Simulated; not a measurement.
# GeBr4: the cost of one run

Method: DFT PBE, scalar-relativistic, plane waves, PAW.

## (1) The structure to begin with

It takes space group P6/mmm (No. 191, hexagonal). The conventional cell has a = 5.218 Å, b = 5.218 Å, c = 9.529 Å, α = 90.00°, β = 90.00°, γ = 120.00°. Ge (site symmetry 6/mmm) has 12 Br at 3.61 Å as nearest neighbours. Around Br (site symmetry 3m) lie 3 Br at 3.01 Å and 3 Ge at 3.61 Å.

As a file:

```xyz
5
Lattice="5.2180 0.0000 0.0000 -2.6090 4.5189 0.0000 0.0000 0.0000 9.5291" Properties=species:S:1:pos:R:3 pbc="T T T"
Ge    0.0000    0.0000    4.7645
Br    0.0000    3.0126    6.7468
Br    0.0000    3.0126    2.7823
Br    2.6090    1.5063    2.7823
Br    2.6090    1.5063    6.7468
```

The cell is invented: random cell by space group and Wyckoff sites (P6/mmm, No. 191). Lengths come from tabulated atomic sizes and are only a guess.

## (2) The guess as it stands, on a coarse mesh

File input.yaml:

```yaml
crystal:
  lattice:
    - [5.2180293, 0.0, 0.0]
    - [-2.60901465, 4.51894593, 0.0]
    - [0.0, 0.0, 9.52909671]
  atoms:
    - { symbol: Ge, position: [0.0, 0.0, 0.5] }
    - { symbol: Br, position: [0.33333333, 0.66666667, 0.70802225] }
    - { symbol: Br, position: [0.33333333, 0.66666667, 0.29197775] }
    - { symbol: Br, position: [0.66666667, 0.33333333, 0.29197775] }
    - { symbol: Br, position: [0.66666667, 0.33333333, 0.70802225] }
basis:
  ecutwfc: 420
kpoints:
  mp_grid: { grid: [6, 6, 2] }
hamiltonian:
  xc: pbe
scf:
  occupations: { method: gaussian, width: 0.1 }
  lower_state_search: "off"
output:
  forces: true
  stress: true
  eigenvalues: true
```

On the command line:

```sh
> dft run input.yaml --threads 1 --pin off --max-ram 2048MiB --backend cpu --events-out ev --progress --plain --runs-dir out
```

**Question.** How long does this run take on 1 thread of Intel Xeon Platinum 8175M at 2.50GHz (Skylake/Cascade Lake), shared host, and how much memory does it need?

About 4.7 s, with a peak of 0.49 GiB.
